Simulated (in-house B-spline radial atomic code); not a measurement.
# Os⁵³⁺: excited configurations

Wanted: excitation energies of Os⁵³⁺ as differences of total energies (ΔSCF).

The numbers are computed with in-house B-spline radial atomic code version 1 (Dirac-Hartree-Fock, average of configuration, Fermi nucleus, basis-set limit), except any that are marked as measured or tabulated.

## Step 1: Starting point

| Quantity | Value |
| --- | --- |
| element | osmium (Z = 76) |
| charge | +53 |
| electrons | 23 |
| configuration | [Ar] 3d5 |
| Hamiltonian | Dirac-Coulomb |
| nucleus | Fermi, rms radius 5.413 fm |

The outer shells:

[Ar] 3d5
```
[Ar] core
3d [↑ ][↑ ][↑ ][↑ ][↑ ]
```

The boxes draw the filling by Hund's rule, which heavy ions in jj coupling don't follow; these runs average over all states of the configuration.

Settings, as recorded:

```ini
Z = 76
electrons = 23.0
configuration = [Ar] 3d5
hamiltonian = dirac
method = hf
spin_polarised = False
nucleus = fermi
rms_radius = 5.4126
mass_number = 192
atomic_mass = 191.961478765
speed_of_light = 137.035999084
```

The reference is known from an earlier run: -14745.882392 hartree in all. Up to eight levels, counted from the top:

```
orbital  occupation  energy (eV)  <r> (bohr)
  2s1/2           2     -16414.3     0.07379
  2p1/2           2     -15852.6     0.06099
  2p3/2           4     -14301.9     0.06898
  3s1/2           2     -6092.10      0.1849
  3p1/2           2     -5853.75      0.1747
  3p3/2           4     -5474.95      0.1875
  3d3/2           2     -5145.56      0.1618
  3d5/2           3     -5061.46      0.1658
```

## Step 2: Configuration [Ne] 3s2 3p5 3d5 6g1

Changes to the settings of step 1:

```diff
@@ -2,3 +2,3 @@
 electrons = 23.0
-configuration = [Ar] 3d5
+configuration = [Ne] 3s2 3p5 3d5 6g1
 hamiltonian = dirac
```

Results of the run (chosen fields of its result record, rounded):

```text
{
  "status": "converged",
  "iterations": 7,
  "energy [hartree]": {"total": -14580.8696034, "kinetic": 16819.8692122, "nuclear": -33254.1038908, "coulomb": 2048.3152997, "exact_exchange": -194.95022444},
  "breit [hartree]": {"gaunt": 18.74299, "retardation": -1.868111, "frequency_dependence": -0.363237},
  "qed [hartree]": {"self_energy": 15.41366, "uehling": -2.992144, "wichmann_kroll": 0.1236174},
  "recoil [hartree]": 0.02829988,
  "total_with_corrections [hartree]": -14551.7845272,
  "orbitals [hartree, bohr; first row names the columns]": [
    ["name", "occ", "eps", "<r>"],
    ["1s1/2", 2.0, -2863.4635, 0.01773],
    ["2s1/2", 2.0, -607.64281, 0.073724],
    ["2p1/2", 2.0, -587.14061, 0.060984],
    ["2p3/2", 4.0, -530.03769, 0.068978],
    ["3s1/2", 2.0, -226.60001, 0.18428],
    ["3p1/2", 1.6667, -218.27987, 0.1739],
    ["3p3/2", 3.3333, -204.2406, 0.18651],
    ["3d3/2", 2.0, -192.33514, 0.16088],
    ["3d5/2", 3.0, -189.21164, 0.16477],
    ["6g7/2", 0.44444, -40.783182, 0.80555],
    ["6g9/2", 0.55556, -40.728579, 0.8071]
  ],
  "sum_r [bohr^k]": {"-1": 437.5892, "1": 3.483371, "2": 1.203806},
  "energy_minus_base [hartree]": 165.012789,
  "energy_minus_base_with_corrections [hartree]": 164.711477
}
```

It took 0.42 s on 1 thread, shared host.

energy_minus_base is the energy less that of the reference run.

## Step 3: Run with [Ne] 3s2 3p5 3d5 4d1

Changes to the settings of step 2:

```diff
@@ -2,3 +2,3 @@
 electrons = 23.0
-configuration = [Ne] 3s2 3p5 3d5 6g1
+configuration = [Ne] 3s2 3p5 3d5 4d1
 hamiltonian = dirac
```

Result record:

```text
{
  "status": "converged",
  "iterations": 7,
  "energy [hartree]": {"total": -14639.8946606, "kinetic": 16880.1914754, "nuclear": -33412.678154, "coulomb": 2088.27263112, "exact_exchange": -195.680613105},
  "breit [hartree]": {"gaunt": 18.80314, "retardation": -1.880792, "frequency_dependence": -0.3631462},
  "qed [hartree]": {"self_energy": 15.41209, "uehling": -2.991692, "wichmann_kroll": 0.1235988},
  "recoil [hartree]": 0.02827347,
  "total_with_corrections [hartree]": -14610.7631791,
  "orbitals [hartree, bohr; first row names the columns]": [
    ["name", "occ", "eps", "<r>"],
    ["1s1/2", 2.0, -2861.3589, 0.01773],
    ["2s1/2", 2.0, -605.66157, 0.073742],
    ["2p1/2", 2.0, -585.12339, 0.061],
    ["2p3/2", 4.0, -528.04619, 0.069],
    ["3s1/2", 2.0, -225.04039, 0.18451],
    ["3p1/2", 1.6667, -216.68489, 0.17414],
    ["3p3/2", 3.3333, -202.69, 0.18681],
    ["3d3/2", 2.0, -190.7038, 0.16107],
    ["3d5/2", 3.0, -187.59423, 0.16496],
    ["4d3/2", 0.4, -100.45665, 0.3488],
    ["4d5/2", 0.6, -99.336006, 0.35359]
  ],
  "sum_r [bohr^k]": {"-1": 439.6757, "1": 3.031596, "2": 0.613449},
  "energy_minus_base [hartree]": 105.987731,
  "energy_minus_base_with_corrections [hartree]": 105.732825
}
```

It took 0.32 s on 1 thread, shared host.

Radial density 4πr²n(r) and radial functions P(r) = rR(r):

| r (bohr) | 4πr²n | 3p3/2 | 3d5/2 | 4d5/2 |
| --- | --- | --- | --- | --- |
| 0.00133 | 13.50 | 0.0112 | 0.0001 | 0.0000 |
| 0.00190 | 22.43 | 0.0218 | 0.0002 | 0.0001 |
| 0.00273 | 36.16 | 0.0423 | 0.0005 | 0.0004 |
| 0.00391 | 54.96 | 0.0807 | 0.0014 | 0.0010 |
| 0.00560 | 77.38 | 0.1507 | 0.0040 | 0.0028 |
| 0.00803 | 98.01 | 0.2741 | 0.0109 | 0.0077 |
| 0.0115 | 107.8 | 0.4769 | 0.0288 | 0.0203 |
| 0.0165 | 102.2 | 0.7822 | 0.0740 | 0.0520 |
| 0.0236 | 93.50 | 1.1638 | 0.1793 | 0.1255 |
| 0.0339 | 105.8 | 1.4981 | 0.4091 | 0.2835 |
| 0.0485 | 130.2 | 1.4754 | 0.8385 | 0.5686 |
| 0.0696 | 116.7 | 0.7085 | 1.5079 | 0.9725 |
| 0.0997 | 80.57 | -0.8308 | 2.2381 | 1.2712 |
| 0.143 | 82.02 | -2.2936 | 2.5567 | 0.9592 |
| 0.205 | 61.04 | -2.4051 | 2.0230 | -0.3080 |
| 0.293 | 17.49 | -1.2576 | 0.9627 | -1.7127 |
| 0.420 | 3.634 | -0.2826 | 0.2182 | -1.7293 |
| 0.603 | 0.4055 | -0.0201 | 0.0167 | -0.6449 |
| 0.864 | 0.005009 | -0.0003 | 0.0003 | -0.0728 |
| 1.24 | 2.259e-06 | 0.0000 | 0.0000 | -0.0016 |

On the record's full grid the radial density has clear maxima near r = 0.011, 0.058, 0.14 bohr.

X-ray form factor of the spherical density:

```
sinθ/λ (1/Å)  f (electrons)
           0         23.000
         0.1         22.955
         0.2         22.821
         0.3         22.600
         0.4         22.298
         0.6         21.478
         0.8         20.424
           1         19.209
         1.4         16.571
         1.8         13.993
         2.5         10.264
           4          6.098
           6          4.084
```

## Step 4: Configuration [Ar] 3d4 4f1

Changes to the settings of step 3:

```diff
@@ -2,3 +2,3 @@
 electrons = 23.0
-configuration = [Ne] 3s2 3p5 3d5 4d1
+configuration = [Ar] 3d4 4f1
 hamiltonian = dirac
```

Result record:

```text
{
  "status": "converged",
  "iterations": 7,
  "energy [hartree]": {"total": -14652.9503521, "kinetic": 16908.6113882, "nuclear": -33450.343107, "coulomb": 2087.8027466, "exact_exchange": -199.021379883},
  "breit [hartree]": {"gaunt": 18.93588, "retardation": -1.894855, "frequency_dependence": -0.3734396},
  "qed [hartree]": {"self_energy": 15.43797, "uehling": -2.993415, "wichmann_kroll": 0.1236883},
  "recoil [hartree]": 0.02847335,
  "total_with_corrections [hartree]": -14623.6860459,
  "orbitals [hartree, bohr; first row names the columns]": [
    ["name", "occ", "eps", "<r>"],
    ["1s1/2", 2.0, -2861.1684, 0.017732],
    ["2s1/2", 2.0, -606.0626, 0.073734],
    ["2p1/2", 2.0, -585.50926, 0.060939],
    ["2p3/2", 4.0, -528.45219, 0.068914],
    ["3s1/2", 2.0, -225.32485, 0.18433],
    ["3p1/2", 2.0, -216.63523, 0.17407],
    ["3p3/2", 4.0, -202.59416, 0.18675],
    ["3d3/2", 1.6, -190.97005, 0.16096],
    ["3d5/2", 2.4, -187.83877, 0.16486],
    ["4f5/2", 0.42857, -94.431593, 0.31346],
    ["4f7/2", 0.57143, -94.057255, 0.31566]
  ],
  "sum_r [bohr^k]": {"-1": 440.1713, "1": 3.012172, "2": 0.5899928},
  "energy_minus_base [hartree]": 92.93204,
  "energy_minus_base_with_corrections [hartree]": 92.8099584
}
```

Wall time 0.34 s (1 thread, shared host).

## Step 5: [Ne] 3s2 3p5 3d6

Changes to the settings of step 4:

```diff
@@ -2,3 +2,3 @@
 electrons = 23.0
-configuration = [Ar] 3d4 4f1
+configuration = [Ne] 3s2 3p5 3d6
 hamiltonian = dirac
```

Result record:

```text
{
  "status": "converged",
  "iterations": 7,
  "energy [hartree]": {"total": -14726.8040801, "kinetic": 16966.9977751, "nuclear": -33636.994944, "coulomb": 2144.47183574, "exact_exchange": -201.278747012},
  "breit [hartree]": {"gaunt": 18.91276, "retardation": -1.895746, "frequency_dependence": -0.3631357},
  "qed [hartree]": {"self_energy": 15.40681, "uehling": -2.990649, "wichmann_kroll": 0.1235559},
  "recoil [hartree]": 0.02827548,
  "total_with_corrections [hartree]": -14697.5822095,
  "orbitals [hartree, bohr; first row names the columns]": [
    ["name", "occ", "eps", "<r>"],
    ["1s1/2", 2.0, -2858.3623, 0.01773],
    ["2s1/2", 2.0, -602.82012, 0.07378],
    ["2p1/2", 2.0, -582.23256, 0.061034],
    ["2p3/2", 4.0, -525.19889, 0.06905],
    ["3s1/2", 2.0, -223.36712, 0.1851],
    ["3p1/2", 1.6667, -214.95722, 0.17478],
    ["3p3/2", 3.3333, -201.07766, 0.18753],
    ["3d3/2", 2.4, -188.63299, 0.16203],
    ["3d5/2", 3.6, -185.55867, 0.16596]
  ],
  "sum_r [bohr^k]": {"-1": 442.6272, "1": 2.854242, "2": 0.5073424},
  "energy_minus_base [hartree]": 19.078312,
  "energy_minus_base_with_corrections [hartree]": 18.9137948
}
```

It took 0.26 s on 1 thread, shared host.

## Step 6: Configuration [Ar] 3d4 5d1

Changes to the settings of step 5:

```diff
@@ -2,3 +2,3 @@
 electrons = 23.0
-configuration = [Ne] 3s2 3p5 3d6
+configuration = [Ar] 3d4 5d1
 hamiltonian = dirac
```

Result record:

```text
{
  "status": "converged",
  "iterations": 7,
  "energy [hartree]": {"total": -14621.3703382, "kinetic": 16877.7915973, "nuclear": -33360.1132378, "coulomb": 2059.45461307, "exact_exchange": -198.503310816},
  "breit [hartree]": {"gaunt": 18.94972, "retardation": -1.897276, "frequency_dependence": -0.3736943},
  "qed [hartree]": {"self_energy": 15.43916, "uehling": -2.993461, "wichmann_kroll": 0.1236903},
  "recoil [hartree]": 0.02837811,
  "total_with_corrections [hartree]": -14592.0938211,
  "orbitals [hartree, bohr; first row names the columns]": [
    ["name", "occ", "eps", "<r>"],
    ["1s1/2", 2.0, -2862.3598, 0.017732],
    ["2s1/2", 2.0, -607.34052, 0.073741],
    ["2p1/2", 2.0, -586.7659, 0.060947],
    ["2p3/2", 4.0, -529.72294, 0.068923],
    ["3s1/2", 2.0, -226.60339, 0.18421],
    ["3p1/2", 2.0, -217.91719, 0.17394],
    ["3p3/2", 4.0, -203.85485, 0.18658],
    ["3d3/2", 1.6, -192.25595, 0.16077],
    ["3d5/2", 2.4, -189.12194, 0.16466],
    ["5d3/2", 0.4, -62.96485, 0.58827],
    ["5d5/2", 0.6, -62.410288, 0.59415]
  ],
  "sum_r [bohr^k]": {"-1": 438.984, "1": 3.287365, "2": 0.875777},
  "energy_minus_base [hartree]": 124.512054,
  "energy_minus_base_with_corrections [hartree]": 124.402183
}
```

Wall time 0.3 s (1 thread, shared host).

## Step 7: All configurations in order

| net move | configuration | energy above the reference (eV) | with Breit, QED, recoil (eV) | largest <r> (bohr) |
| --- | --- | --- | --- | --- |
| 3p → 3d | [Ne] 3s2 3p5 3d6 | 519.15 | 514.67 | 0.188 |
| 3d → 4f | [Ar] 3d4 4f1 | 2528.81 | 2525.49 | 0.316 |
| 3p → 4d | [Ne] 3s2 3p5 3d5 4d1 | 2884.07 | 2877.14 | 0.354 |
| 3d → 5d | [Ar] 3d4 5d1 | 3388.15 | 3385.16 | 0.594 |
| 3p → 6g | [Ne] 3s2 3p5 3d5 6g1 | 4490.23 | 4482.03 | 0.807 |

Quantum defects of the promoted electron, δ = n − ζ/√(−2ε) with ζ = 54 and ε its orbital energy in hartree:

| promotion | δ |
| --- | --- |
| 3d → 4f | 0.066 |
| 3p → 4d | 0.177 |
| 3d → 5d | 0.175 |
| 3p → 6g | 0.019 |

What this shows: The lowest of them is 3p → 3d at 519.15 eV and the highest 3p → 6g at 4490.23 eV. Of those tabulated, the defect is largest for 4d (0.18) and least for 6g (0.02); at this charge much of the defect is relativistic. Two partly filled shells share a symmetry and can mix in the average, which may lower the energy, for: 3p → 4d; 3d → 5d. These are averages over configurations, without correlation, not spectroscopic levels.
